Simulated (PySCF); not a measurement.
# C₃H₃BrF₂: NMR shieldings, spin-spin couplings, relativistic core levels

Wanted: NMR shieldings, spin-spin couplings, relativistic core levels for C₃H₃BrF₂ (`C=CC(F)(F)Br`).

Programs: PySCF 2.14.0, with routines of our own; each step states its level. All values are computed. Atoms count from 0.

## 1. The system as given

9 atoms, charge 0, multiplicity 1; geometry from: GFN2-xTB.

## 2. Relaxing the molecule at PBE0-D3(BJ)/def2-SVP

The job: settings as JSON, then the geometry in Å.

```
{"job": {"xc": "PBE0", "basis": "def2-SVP", "d3": "d3bj", "grid": 1, "maxiter": 30, "shake": 0.01, "kind": "geom"}, "charge": 0, "multiplicity": 1}
C     -1.376810    -0.011120    -0.337240
C     -0.309080     0.461580     0.241610
C      0.963310    -0.281680     0.229530
F      1.628660    -0.256030     1.427360
F      0.865040    -1.570740    -0.124370
Br     2.241710     0.569560    -1.062570
H     -1.409630    -0.938140    -0.848120
H     -2.295160     0.587060    -0.331870
H     -0.250220     1.422360     0.771930
```

Run with:

```sh
$ OMP_NUM_THREADS=1 python heavy_run.py task.json out
```

This one command runs all jobs of the session in turn.

Standard output:

```text
step   0  E = -2888.76335458  max force = 0.039120
step   1  E = -2888.76697049  max force = 0.019729
step   2  E = -2888.76777332  max force = 0.003530
step   3  E = -2888.76791080  max force = 0.003748
step   4  E = -2888.76796072  max force = 0.003060
step   5  E = -2888.76802845  max force = 0.000373
step   6  E = -2888.76803232  max force = 0.000119
optimisation converged
```

Wall time 72 s (1 thread of Intel Xeon Platinum 8259CL at 2.50GHz, shared host); peak memory 0.5 GiB.

The steps of the relaxation:

```csv
step,energy from step 0 (eV),largest force component (eV/Å)
0,0.0000,2.0116
1,-0.0984,1.0145
2,-0.1202,0.1815
3,-0.1240,0.1927
4,-0.1253,0.1574
5,-0.1272,0.0192
6,-0.1273,0.0061
```

Close pairs (by a distance rule), those that changed most:

```csv
bond,before (Å),after (Å),change (Å)
C2–Br5,2.007,1.968,-0.039
C2–F3,1.370,1.336,-0.034
C0–H6,1.059,1.093,+0.034
C0–C1,1.303,1.330,+0.027
C1–C2,1.474,1.490,+0.016
C2–F4,1.340,1.332,-0.008
C1–H8,1.099,1.093,-0.006
C0–H7,1.096,1.092,-0.004
```

The next job starts from the end point, and lists it.

```csv
at the end point,value
point group (found at 0.08 Å tolerance),C1
"rotational constants (GHz, main isotopes)","3.623, 1.604, 1.411"
dipole moment (D),2.18
```

## 3. NMR shieldings: PBE0/pcJ-2 Br:dyall-v3z (triple-zeta basis), spin–orbit

The job: settings as JSON, then the geometry in Å.

```
{"job": {"kind": "hnmr", "xc": "PBE0", "basis": {"default": "pcJ-2", "Br": "dyall-v3z"}, "rel": "so"}, "charge": 0, "multiplicity": 1}
C     -1.369219     0.039962    -0.434527
C     -0.283605     0.474723     0.199888
C      0.975801    -0.316562     0.288332
F      1.397647    -0.410148     1.552657
F      0.842493    -1.551969    -0.192492
Br     2.396051     0.581562    -0.735550
H     -1.383138    -0.930965    -0.935488
H     -2.275279     0.648496    -0.473485
H     -0.242214     1.445381     0.701427
```

With the program's defaults for keys left out, this is: PBE0/pcJ-2 Br:dyall-v3z GIAO NMR shielding, X2C with spin-orbit coupling, screened-nuclear two-electron part, Gaussian nuclei, gas phase.

Standard output:

```text
spin-free SCF
coarse grid: 40888 points
cycle   1  E = -2921.7612333029  dE =  7.449e-01  |g| = 8.200e-01  |ddm| = 2.039e+00
cycle   2  E = -2921.5934178476  dE =  1.678e-01  |g| = 1.306e+00  |ddm| = 8.340e-01
cycle   3  E = -2921.8726671738  dE = -2.792e-01  |g| = 1.103e-01  |ddm| = 5.452e-01
cycle   4  E = -2921.8741014129  dE = -1.434e-03  |g| = 7.499e-02  |ddm| = 1.055e-01
cycle   5  E = -2921.8754071581  dE = -1.306e-03  |g| = 1.748e-02  |ddm| = 4.752e-02
cycle   6  E = -2921.8754723542  dE = -6.520e-05  |g| = 3.316e-03  |ddm| = 1.033e-02
cycle   7  E = -2921.8754749364  dE = -2.582e-06  |g| = 7.572e-04  |ddm| = 2.569e-03
final grid: 86024 points
cycle   8  E = -2921.8754221680  dE = -6.471e-07  |g| = 4.527e-03  |ddm| = 1.905e-03
cycle   9  E = -2921.8754219809  dE =  1.871e-07  |g| = 1.603e-03  |ddm| = 1.280e-03
cycle  10  E = -2921.8754219019  dE =  7.903e-08  |g| = 1.783e-03  |ddm| = 1.508e-03
cycle  11  E = -2921.8754223365  dE = -4.346e-07  |g| = 1.207e-04  |ddm| = 7.761e-04
cycle  12  E = -2921.8754223387  dE = -2.245e-09  |g| = 1.310e-05  |ddm| = 6.525e-05
converged SCF energy = -2921.8754223387
two-component SCF
cycle   1  E = -2921.8076706418  dE = -2.922e+03  |FDS-SDF| = 2.628e+01
cycle   2  E = -2921.9548633061  dE = -1.472e-01  |FDS-SDF| = 9.686e-02
cycle   3  E = -2921.9550070437  dE = -1.437e-04  |FDS-SDF| = 4.339e-03
cycle   4  E = -2921.9550198285  dE = -1.278e-05  |FDS-SDF| = 2.082e-03
cycle   5  E = -2921.9550217198  dE = -1.891e-06  |FDS-SDF| = 1.139e-03
cycle   6  E = -2921.9550225553  dE = -8.355e-07  |FDS-SDF| = 2.039e-04
cycle   7  E = -2921.9550225832  dE = -2.782e-08  |FDS-SDF| = 1.296e-04
cycle   8  E = -2921.9550225874  dE = -4.248e-09  |FDS-SDF| = 1.945e-05
converged, E = -2921.9550225874

Field gradients (au) and densities at the nuclei (bohr^-3)
atom        Vxx        Vyy        Vzz        centre      nuclear mean
  0 C     -0.1402    -0.2271     0.3673        126.667        126.663
  1 C      0.0093     0.2373    -0.2466        126.661        126.657
  2 C      0.1259     0.2626    -0.3885        126.578        126.573
  3 F     -1.3361    -1.5141     2.8502        452.795        452.773
  4 F     -1.3589    -1.4797     2.8386        452.770        452.748
  5 Br    -3.9048    -3.9899     7.8947      44134.546      43495.020
  6 H     -0.1323    -0.1432     0.2755          0.472          0.472
  7 H     -0.1342    -0.1447     0.2789          0.473          0.473
  8 H     -0.1258    -0.1474     0.2732          0.472          0.472
without picture change
  5 Br                           8.1786                     78479.852

Core orbital energies (eV)
atom   shell        mean    spread
  5 Br 1s       -13365.006   0.000
  5 Br 2s        -1754.291   0.000
  5 Br 3s         -247.284   0.000
  5 Br 4s          -22.483   0.000
  5 Br 2p1/2     -1577.951   0.000
  5 Br 2p3/2     -1530.540   0.065
  5 Br 3p1/2      -185.579   0.000
  5 Br 3p3/2      -178.628   0.201
  5 Br 3d3/2       -71.651   0.229
  5 Br 3d5/2       -70.561   0.306

Shielding tensors (ppm)
atom      isotropic    diamagn.    paramagn.     s11        s22        s33       span
  0 C        57.70      251.05     -193.36     -57.11      55.52     174.68     231.80
  1 C        36.85      254.50     -217.64     -83.83      59.09     135.30     219.13
  2 C        61.00      237.45     -176.45      50.13      56.99      75.89      25.76
  3 F       228.51      465.89     -237.38     148.04     251.21     286.28     138.24
  4 F       249.90      468.66     -218.76     167.15     262.26     320.27     153.12
  5 Br     1990.48     2983.45     -992.97    1273.30    1539.80    3158.34    1885.03
  6 H        25.31       30.50       -5.19      21.55      24.04      30.32       8.77
  7 H        25.72       29.39       -3.68      23.50      24.79      28.85       5.35
  8 H        24.70       30.28       -5.58      22.14      23.59      28.35       6.21
```

Wall time 11 min (1 thread of Intel Xeon Platinum 8259CL at 2.50GHz, shared host); peak memory 2.4 GiB.

In short:

```csv
quantity,value
energy from spin-orbit coupling,-0.0796 Eh
```

Orbitals, density, ELF and potential are computed afterwards from the orbital file.

Frontier orbitals at PBE0/dyall-v3z+pcJ-2, with the share of their density that lies nearest to each atom:

```csv
orbital,energy (eV),lies on
HOMO,-8.15,"Br5 54 %; C0, C1 about 18 % each"
LUMO,-1.35,"Br5 25 %; C0, C1 about 19 % each; C2 16 %"
```

ELF in a plane through or near 7 of the atoms.

Values, 10 rows by 14 columns:
```
0.00 0.00 0.00 0.00 0.00 0.00 0.00 0.00 0.00 0.00 0.00 0.00 0.00 0.00
0.00 0.00 0.00 0.00 0.00 0.00 0.00 0.01 0.00 0.00 0.00 0.00 0.00 0.00
0.00 0.00 0.00 0.01 0.01 0.00 0.34 0.96 0.77 0.01 0.00 0.00 0.00 0.00
0.00 0.00 0.07 0.18 0.11 0.02 0.53 1.00 0.81 0.02 0.37 0.35 0.00 0.00
0.00 0.02 0.25 0.28 0.19 0.32 0.65 0.16 0.64 0.60 1.00 0.99 0.15 0.00
0.00 0.02 0.19 0.20 0.36 0.24 0.59 0.52 0.66 0.52 0.89 0.79 0.06 0.00
0.00 0.00 0.03 0.02 0.07 0.72 0.74 0.05 0.86 1.00 0.60 0.03 0.00 0.00
0.00 0.00 0.00 0.00 0.34 0.83 0.81 0.22 0.30 0.98 0.69 0.01 0.00 0.00
0.00 0.00 0.00 0.00 0.02 0.08 0.07 0.01 0.00 0.02 0.00 0.00 0.00 0.00
0.00 0.00 0.00 0.00 0.00 0.00 0.00 0.00 0.00 0.00 0.00 0.00 0.00 0.00
```
The map spans 10.0 Å across and 8.4 Å up, centred on the molecule. Atoms in the plane (x, y in Å): C0 (1.4, -0.1), C1 (0.3, 0.5), C2 (-1.0, -0.2), F4 (-0.9, -1.5), H6 (1.5, -1.2), H7 (2.4, 0.4), H8 (0.2, 1.6).

On the surface of density 0.002 e/bohr³ the electrostatic potential runs from -0.50 V near F3 to 1.37 V near H8.

## 4. Spin-spin couplings: PBE0/pcJ-2 Br:dyall-v3z (triple-zeta basis), spin–orbit

The job, as its differences from that of step 3:

```diff
@@ -1,2 +1,2 @@
-{"job": {"kind": "hnmr", "xc": "PBE0", "basis": {"default": "pcJ-2", "Br": "dyall-v3z"}, "rel": "so"}, "charge": 0, "multiplicity": 1}
+{"job": {"kind": "hj", "xc": "PBE0", "basis": {"default": "pcJ-2", "Br": "dyall-v3z"}, "rel": "so", "atoms": [5]}, "charge": 0, "multiplicity": 1}
 C     -1.369219     0.039962    -0.434527
```

Method: PBE0/pcJ-2 Br:dyall-v3z indirect spin-spin coupling, X2C with spin-orbit coupling, screened-nuclear two-electron part, Gaussian nuclei, gas phase.

Standard output:

```text
spin-free SCF
coarse grid: 40888 points
cycle   1  E = -2921.7612333029  dE =  7.449e-01  |g| = 8.200e-01  |ddm| = 2.039e+00
cycle   2  E = -2921.5934178476  dE =  1.678e-01  |g| = 1.306e+00  |ddm| = 8.340e-01
cycle   3  E = -2921.8726671738  dE = -2.792e-01  |g| = 1.103e-01  |ddm| = 5.452e-01
cycle   4  E = -2921.8741014129  dE = -1.434e-03  |g| = 7.499e-02  |ddm| = 1.055e-01
cycle   5  E = -2921.8754071581  dE = -1.306e-03  |g| = 1.748e-02  |ddm| = 4.752e-02
cycle   6  E = -2921.8754723542  dE = -6.520e-05  |g| = 3.316e-03  |ddm| = 1.033e-02
cycle   7  E = -2921.8754749364  dE = -2.582e-06  |g| = 7.572e-04  |ddm| = 2.569e-03
final grid: 86024 points
cycle   8  E = -2921.8754221680  dE = -6.471e-07  |g| = 4.527e-03  |ddm| = 1.905e-03
cycle   9  E = -2921.8754219809  dE =  1.871e-07  |g| = 1.603e-03  |ddm| = 1.280e-03
cycle  10  E = -2921.8754219019  dE =  7.903e-08  |g| = 1.783e-03  |ddm| = 1.508e-03
cycle  11  E = -2921.8754223365  dE = -4.346e-07  |g| = 1.207e-04  |ddm| = 7.761e-04
cycle  12  E = -2921.8754223387  dE = -2.245e-09  |g| = 1.310e-05  |ddm| = 6.525e-05
converged SCF energy = -2921.8754223387
two-component SCF
cycle   1  E = -2921.8076706418  dE = -2.922e+03  |FDS-SDF| = 2.628e+01
cycle   2  E = -2921.9548633061  dE = -1.472e-01  |FDS-SDF| = 9.686e-02
cycle   3  E = -2921.9550070437  dE = -1.437e-04  |FDS-SDF| = 4.339e-03
cycle   4  E = -2921.9550198285  dE = -1.278e-05  |FDS-SDF| = 2.082e-03
cycle   5  E = -2921.9550217198  dE = -1.891e-06  |FDS-SDF| = 1.139e-03
cycle   6  E = -2921.9550225553  dE = -8.355e-07  |FDS-SDF| = 2.039e-04
cycle   7  E = -2921.9550225832  dE = -2.782e-08  |FDS-SDF| = 1.296e-04
cycle   8  E = -2921.9550225874  dE = -4.248e-09  |FDS-SDF| = 1.945e-05
converged, E = -2921.9550225874

Indirect spin-spin couplings
  i        j     bonds      J/Hz   K/1e19 T2/J   anisotropy/Hz
  5  79Br   0  13C    3        1.86        2.45       -12.0
  5  79Br   1  13C    2       14.77       19.45        32.6
  5  79Br   2  13C    1     -180.68     -237.89       192.0
  5  79Br   3  19F    2       26.53        9.34      -395.3
  5  79Br   4  19F    2        2.18        0.77      -362.2
  5  79Br   6   1H    4       -2.62       -0.87       -11.3
  5  79Br   7   1H    4        0.27        0.09        -4.7
  5  79Br   8   1H    3        0.47        0.16         8.0
```

Run time: 8.2 min. Hardware: 1 thread of Intel Xeon Platinum 8259CL at 2.50GHz, shared host; peak memory 2 GiB.

In short:

```csv
quantity,value
energy from spin-orbit coupling,-0.0796 Eh
```

## 5. Relativistic core levels: PBE0/pcJ-2 Br:dyall-v3z (triple-zeta basis), spin–orbit

The job, as its differences from that of step 4:

```diff
@@ -1,2 +1,2 @@
-{"job": {"kind": "hj", "xc": "PBE0", "basis": {"default": "pcJ-2", "Br": "dyall-v3z"}, "rel": "so", "atoms": [5]}, "charge": 0, "multiplicity": 1}
+{"job": {"kind": "hxps", "xc": "PBE0", "basis": {"default": "pcJ-2", "Br": "dyall-v3z"}, "rel": "so", "holes": [[5, "3d"]]}, "charge": 0, "multiplicity": 1}
 C     -1.369219     0.039962    -0.434527
```

With the program's defaults for keys left out, this is: PBE0/pcJ-2 Br:dyall-v3z core ionisation, delta-SCF with one localised hole, X2C with spin-orbit coupling, screened-nuclear two-electron part, Gaussian nuclei, gas phase.

Standard output:

```text
spin-free SCF
coarse grid: 40888 points
cycle   1  E = -2921.7612333029  dE =  7.449e-01  |g| = 8.200e-01  |ddm| = 2.039e+00
cycle   2  E = -2921.5934178476  dE =  1.678e-01  |g| = 1.306e+00  |ddm| = 8.340e-01
cycle   3  E = -2921.8726671738  dE = -2.792e-01  |g| = 1.103e-01  |ddm| = 5.452e-01
cycle   4  E = -2921.8741014129  dE = -1.434e-03  |g| = 7.499e-02  |ddm| = 1.055e-01
cycle   5  E = -2921.8754071581  dE = -1.306e-03  |g| = 1.748e-02  |ddm| = 4.752e-02
cycle   6  E = -2921.8754723542  dE = -6.520e-05  |g| = 3.316e-03  |ddm| = 1.033e-02
cycle   7  E = -2921.8754749364  dE = -2.582e-06  |g| = 7.572e-04  |ddm| = 2.569e-03
final grid: 86024 points
cycle   8  E = -2921.8754221680  dE = -6.471e-07  |g| = 4.527e-03  |ddm| = 1.905e-03
cycle   9  E = -2921.8754219809  dE =  1.871e-07  |g| = 1.603e-03  |ddm| = 1.280e-03
cycle  10  E = -2921.8754219019  dE =  7.903e-08  |g| = 1.783e-03  |ddm| = 1.508e-03
cycle  11  E = -2921.8754223365  dE = -4.346e-07  |g| = 1.207e-04  |ddm| = 7.761e-04
cycle  12  E = -2921.8754223387  dE = -2.245e-09  |g| = 1.310e-05  |ddm| = 6.525e-05
converged SCF energy = -2921.8754223387
two-component SCF
cycle   1  E = -2921.8076706418  dE = -2.922e+03  |FDS-SDF| = 2.628e+01
cycle   2  E = -2921.9548633061  dE = -1.472e-01  |FDS-SDF| = 9.686e-02
cycle   3  E = -2921.9550070437  dE = -1.437e-04  |FDS-SDF| = 4.339e-03
cycle   4  E = -2921.9550198285  dE = -1.278e-05  |FDS-SDF| = 2.082e-03
cycle   5  E = -2921.9550217198  dE = -1.891e-06  |FDS-SDF| = 1.139e-03
cycle   6  E = -2921.9550225553  dE = -8.355e-07  |FDS-SDF| = 2.039e-04
cycle   7  E = -2921.9550225832  dE = -2.782e-08  |FDS-SDF| = 1.296e-04
cycle   8  E = -2921.9550225874  dE = -4.248e-09  |FDS-SDF| = 1.945e-05
converged, E = -2921.9550225874

Field gradients (au) and densities at the nuclei (bohr^-3)
atom        Vxx        Vyy        Vzz        centre      nuclear mean
  0 C     -0.1402    -0.2271     0.3673        126.667        126.663
  1 C      0.0093     0.2373    -0.2466        126.661        126.657
  2 C      0.1259     0.2626    -0.3885        126.578        126.573
  3 F     -1.3361    -1.5141     2.8502        452.795        452.773
  4 F     -1.3589    -1.4797     2.8386        452.770        452.748
  5 Br    -3.9048    -3.9899     7.8947      44134.546      43495.020
  6 H     -0.1323    -0.1432     0.2755          0.472          0.472
  7 H     -0.1342    -0.1447     0.2789          0.473          0.473
  8 H     -0.1258    -0.1474     0.2732          0.472          0.472
without picture change
  5 Br                           8.1786                     78479.852

Core orbital energies (eV)
atom   shell        mean    spread
  5 Br 1s       -13365.006   0.000
  5 Br 2s        -1754.291   0.000
  5 Br 3s         -247.284   0.000
  5 Br 4s          -22.483   0.000
  5 Br 2p1/2     -1577.951   0.000
  5 Br 2p3/2     -1530.540   0.065
  5 Br 3p1/2      -185.579   0.000
  5 Br 3p3/2      -178.628   0.201
  5 Br 3d3/2       -71.651   0.229
  5 Br 3d5/2       -70.561   0.306

hole in 3d5/2 of atom 5
cycle   1  E = -2918.7904280356  dE = -2.919e+03  |FDS-SDF| = 2.208e+00
cycle   2  E = -2918.8999310518  dE = -1.095e-01  |FDS-SDF| = 2.227e+00
cycle   3  E = -2919.1606228020  dE = -2.607e-01  |FDS-SDF| = 1.644e-01
cycle   4  E = -2919.1625061387  dE = -1.883e-03  |FDS-SDF| = 1.019e-01
cycle   5  E = -2919.1639751544  dE = -1.469e-03  |FDS-SDF| = 1.679e-02
cycle   6  E = -2919.1640260127  dE = -5.086e-05  |FDS-SDF| = 5.154e-03
cycle   7  E = -2919.1640321509  dE = -6.138e-06  |FDS-SDF| = 1.348e-03
cycle   8  E = -2919.1640326378  dE = -4.869e-07  |FDS-SDF| = 6.413e-04
cycle   9  E = -2919.1640327682  dE = -1.303e-07  |FDS-SDF| = 1.780e-04
cycle  10  E = -2919.1640327990  dE = -3.082e-08  |FDS-SDF| = 9.709e-05
converged, E = -2919.1640327990

Core binding energies (eV)
atom   line    delta-SCF   -orbital   splitting
  5 Br 3d5/2      75.958      70.56      1.09
```

Run time: 6 min. Hardware: 1 thread of Intel Xeon Platinum 8259CL at 2.50GHz, shared host; peak memory 2.3 GiB.

In short:

```csv
quantity,value
energy from spin-orbit coupling,-0.0796 Eh
```

## 6. What came out

| quantity | value |
| --- | --- |
| point group | C1 |
| rotational constants (main isotopes) | 3.62, 1.60, 1.41 GHz |
| energy from spin-orbit coupling (step 3, PBE0/pcJ-2 Br:dyall-v3z (triple-zeta basis), spin–orbit) | -0.0796 Eh |
| shieldings (step 3, PBE0/pcJ-2 Br:dyall-v3z (triple-zeta basis), spin–orbit) | C0 57.7, C1 36.9, C2 61.0, F3 228.5, F4 249.9, Br5 1990.5 ppm |
| surface potential, least and greatest | -0.50 V and 1.37 V |
| energy from spin-orbit coupling (step 4, PBE0/pcJ-2 Br:dyall-v3z (triple-zeta basis), spin–orbit) | -0.0796 Eh |
| largest reduced coupling (step 4, PBE0/pcJ-2 Br:dyall-v3z (triple-zeta basis), spin–orbit) | Br5–C2: J = -180.7 Hz, K = -238·10¹⁹ T²/J |
| Br5 3d5/2 binding energy (step 5, PBE0/pcJ-2 Br:dyall-v3z (triple-zeta basis), spin–orbit) | 76.0 eV, 3d3/2 77.0 eV |
| energy from spin-orbit coupling (step 5, PBE0/pcJ-2 Br:dyall-v3z (triple-zeta basis), spin–orbit) | -0.0796 Eh |

In words: Relaxing lowered the energy by 0.127 eV in 6 steps; the close pair that moved most is C2–Br5, from 2.007 to 1.968 Å. In step 3, Br5 has the widest tensor, 1885 ppm. By nearest atom (PBE0/dyall-v3z+pcJ-2), the HOMO sits on Br5 54 %; C0, C1 about 18 % each and the LUMO on Br5 25 %; C0, C1 about 19 % each.
